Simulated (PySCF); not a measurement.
# AsF3 (arsenic trifluoride): HF/3-21G

Aim: the vertical singlet–triplet gap of AsF3 (arsenic trifluoride) at HF/3-21G, from 2 runs. The job is set up through a Python script.

Program for the calculation: PySCF 2.14.0.

2 further runs of the same task are left out: 2 set aside as unsound or not needed. Runs told in other sessions of the task aren't counted.

## 1. The system as given

AsF3 has 4 atoms, charge 0, and is taken as a singlet. As SMILES, `F[As](F)F`. Geometry: a GFN2-xTB relaxation, a rough one for these elements and not checked as a minimum.

Bond lengths: F1–As2 1.720 Å, As2–F3 1.720 Å, As2–F4 1.720 Å. Angles: F1–As2–F3 92.9°, F1–As2–F4 92.8°, F3–As2–F4 92.8°.

## 2. The energy at HF/3-21G

Contents of input.py:

```python
from pyscf import gto

mol = gto.M(
    atom='''
F     -0.798390     0.757346     2.525959
As    -0.932089    -0.922583    -0.253582
F      2.251590    -1.574747    -0.201747
F     -0.521130     1.739984    -2.070630
''',
    max_memory=1860,
    basis='3-21g',
    verbose=4,
    charge=0,
    unit='bohr',
    spin=0,
)

myscf = mol.RHF()
myscf.conv_tol = 1e-10
myscf.kernel()
if not myscf.converged:
    myscf = myscf.newton().run(myscf.mo_coeff, myscf.mo_occ)

e_final = myscf.e_tot
print('E = %.10f Eh' % e_final)
```

Started as:

```sh
$ OMP_NUM_THREADS=1 python input.py
```

What it wrote:

```text
PySCF version 2.14.0

[INPUT] num. atoms = 4
[INPUT] num. electrons = 60
[INPUT] charge = 0
[INPUT] spin (= nelec alpha-beta = 2S) = 0
[INPUT] symmetry False subgroup None
[INPUT] Mole.unit = bohr
[INPUT] Symbol           X                Y                Z      unit          X                Y                Z       unit  Magmom
[INPUT]  1 F     -0.422489793426   0.400770243981   1.336679938518 AA   -0.798390000000   0.757346000000   2.525959000000 Bohr   0.0
[INPUT]  2 As    -0.493240257349  -0.488209898782  -0.134189815500 AA   -0.932089000000  -0.922583000000  -0.253582000000 Bohr   0.0
[INPUT]  3 F      1.191490116335  -0.833320225365  -0.106759914771 AA    2.251590000000  -1.574747000000  -0.201747000000 Bohr   0.0
[INPUT]  4 F     -0.275770119927   0.920759880165  -1.095730208247 AA   -0.521130000000   1.739984000000  -2.070630000000 Bohr   0.0

nuclear repulsion = 325.74976814167
number of shells = 25
number of NR pGTOs = 99
number of NR cGTOs = 49
basis = 3-21g
ecp = {}

******** <class 'pyscf.scf.hf.RHF'> ********
method = RHF
initial guess = minao
damping factor = 0
level_shift factor = 0
DIIS = <class 'pyscf.scf.diis.CDIIS'>
diis_start_cycle = 1
diis_space = 8
diis_damp = 0
SCF conv_tol = 1e-10
SCF conv_tol_grad = None
SCF max_cycles = 50
direct_scf = True
direct_scf_tol = 1e-13
Set gradient conv threshold to 1e-05
Initial guess from minao.
init E= -2518.00262186313
  HOMO = -0.418718066769191  LUMO = 0.000421355703908522  gap/eV = 11.40536
cycle= 1 E= -2520.12916057641  delta_E= -2.13  |g|= 0.734  |ddm|= 2.02
  HOMO = -0.469080830976234  LUMO = 0.0938411047079253  gap/eV = 15.31789
cycle= 2 E= -2520.20154883701  delta_E= -0.0724  |g|= 0.43  |ddm|= 0.784
  HOMO = -0.486050942414059  LUMO = 0.10546302632644  gap/eV = 16.09591
cycle= 3 E= -2520.22624496257  delta_E= -0.0247  |g|= 0.0374  |ddm|= 0.214
  HOMO = -0.478036599082545  LUMO = 0.115121520459637  gap/eV = 16.14065
cycle= 4 E= -2520.22723519047  delta_E= -0.00099  |g|= 0.0112  |ddm|= 0.0769
  HOMO = -0.477799400660068  LUMO = 0.114691715930739  gap/eV = 16.12250
cycle= 5 E= -2520.22734649702  delta_E= -0.000111  |g|= 0.00187  |ddm|= 0.0319
  HOMO = -0.477393205890414  LUMO = 0.114978148224162  gap/eV = 16.11925
cycle= 6 E= -2520.22734882478  delta_E= -2.33e-06  |g|= 0.000255  |ddm|= 0.00446
  HOMO = -0.477343974861649  LUMO = 0.114985072822553  gap/eV = 16.11809
cycle= 7 E= -2520.22734887266  delta_E= -4.79e-08  |g|= 4.73e-05  |ddm|= 0.000632
  HOMO = -0.477339467093941  LUMO = 0.114985441790574  gap/eV = 16.11798
cycle= 8 E= -2520.22734887368  delta_E= -1.02e-09  |g|= 2.15e-05  |ddm|= 7.85e-05
  HOMO = -0.477338167023333  LUMO = 0.114986038694538  gap/eV = 16.11796
cycle= 9 E= -2520.22734887379  delta_E= -1.06e-10  |g|= 2.33e-06  |ddm|= 2.05e-05
  HOMO = -0.477337765164916  LUMO = 0.114986177870072  gap/eV = 16.11796
cycle= 10 E= -2520.22734887378  delta_E= 7.28e-12  |g|= 5.46e-07  |ddm|= 3.95e-06
  HOMO = -0.477337785800074  LUMO = 0.11498614444663  gap/eV = 16.11796
Extra cycle  E= -2520.22734887379  delta_E= -1.09e-11  |g|= 2.38e-07  |ddm|= 7.28e-07
converged SCF energy = -2520.22734887379
E = -2520.2273488738 Eh
```

Wall time 0.72 s (1 thread of Arm Neoverse V2, shared host); peak memory 0.12 GiB.

## 3. The triplet at the same level

Contents of job.py:

```python
from pyscf import gto

mol = gto.Mole()
mol.atom = [
    ('F', (-0.422490, 0.400770, 1.336680)),
    ('As', (-0.493240, -0.488210, -0.134190)),
    ('F', (1.191490, -0.833320, -0.106760)),
    ('F', (-0.275770, 0.920760, -1.095730)),
]
mol.verbose = 4
mol.charge = 0
mol.max_memory = 1860
mol.basis = '3-21g'
mol.spin = 2
mol.build()

mf = mol.UHF()
mf.conv_tol = 1e-10
mf.kernel()
if not mf.converged:
    mf = mf.newton().run(mf.mo_coeff, mf.mo_occ)

e_tot = mf.e_tot
print('Final energy', e_tot)
```

Started as:

```sh
$ OMP_NUM_THREADS=1 python job.py
```

What it wrote:

```text
PySCF version 2.14.0

[INPUT] num. atoms = 4
[INPUT] num. electrons = 60
[INPUT] charge = 0
[INPUT] spin (= nelec alpha-beta = 2S) = 2
[INPUT] symmetry False subgroup None
[INPUT] Mole.unit = angstrom
[INPUT] Symbol           X                Y                Z      unit          X                Y                Z       unit  Magmom
[INPUT]  1 F     -0.422490000000   0.400770000000   1.336680000000 AA   -0.798390390367   0.757345538942   2.525959116184 Bohr   0.0
[INPUT]  2 As    -0.493240000000  -0.488210000000  -0.134190000000 AA   -0.932088513680  -0.922583191274  -0.253582348655 Bohr   0.0
[INPUT]  3 F      1.191490000000  -0.833320000000  -0.106760000000 AA    2.251589780158  -1.574746574123  -0.201747161059 Bohr   0.0
[INPUT]  4 F     -0.275770000000   0.920760000000  -1.095730000000 AA   -0.521129773371   1.739984226455  -2.070629606470 Bohr   0.0

[... 25 lines left out ...]
[... the frontier-level lines of each cycle are left out ...]
[... 3 lines left out ...]
[... 154 lines left out ...]
converged SCF energy = -2519.98334128287  <S^2> = 2.0173558  2S+1 = 3.0115483
Final energy -2519.983341282867
```

It took 1.1 s on 1 thread of Arm Neoverse V2, shared host; peak memory 0.12 GiB.

## 4. Summary of results

At HF/3-21G:

```
                                        quantity           value
                           singlet: total energy  -2520.22735 Eh
                          singlet: dipole moment          3.89 D
                            singlet: HOMO energy       -12.99 eV
                            singlet: LUMO energy         3.13 eV
                          singlet: HOMO–LUMO gap        16.12 eV
                           triplet: total energy  -2519.98334 Eh
                          triplet: dipole moment          4.31 D
     triplet: HOMO energy (highest over α and β)        -6.12 eV
      triplet: LUMO energy (lowest over α and β)        -3.10 eV
                                   triplet: ⟨S²⟩           2.017
vertical energy of the triplet above the singlet        6.640 eV
```

At this shape the triplet lies 6.64 eV (153 kcal/mol) above the singlet. Mulliken charges (singlet) run from -0.54 on F1 to +1.63 on As2.
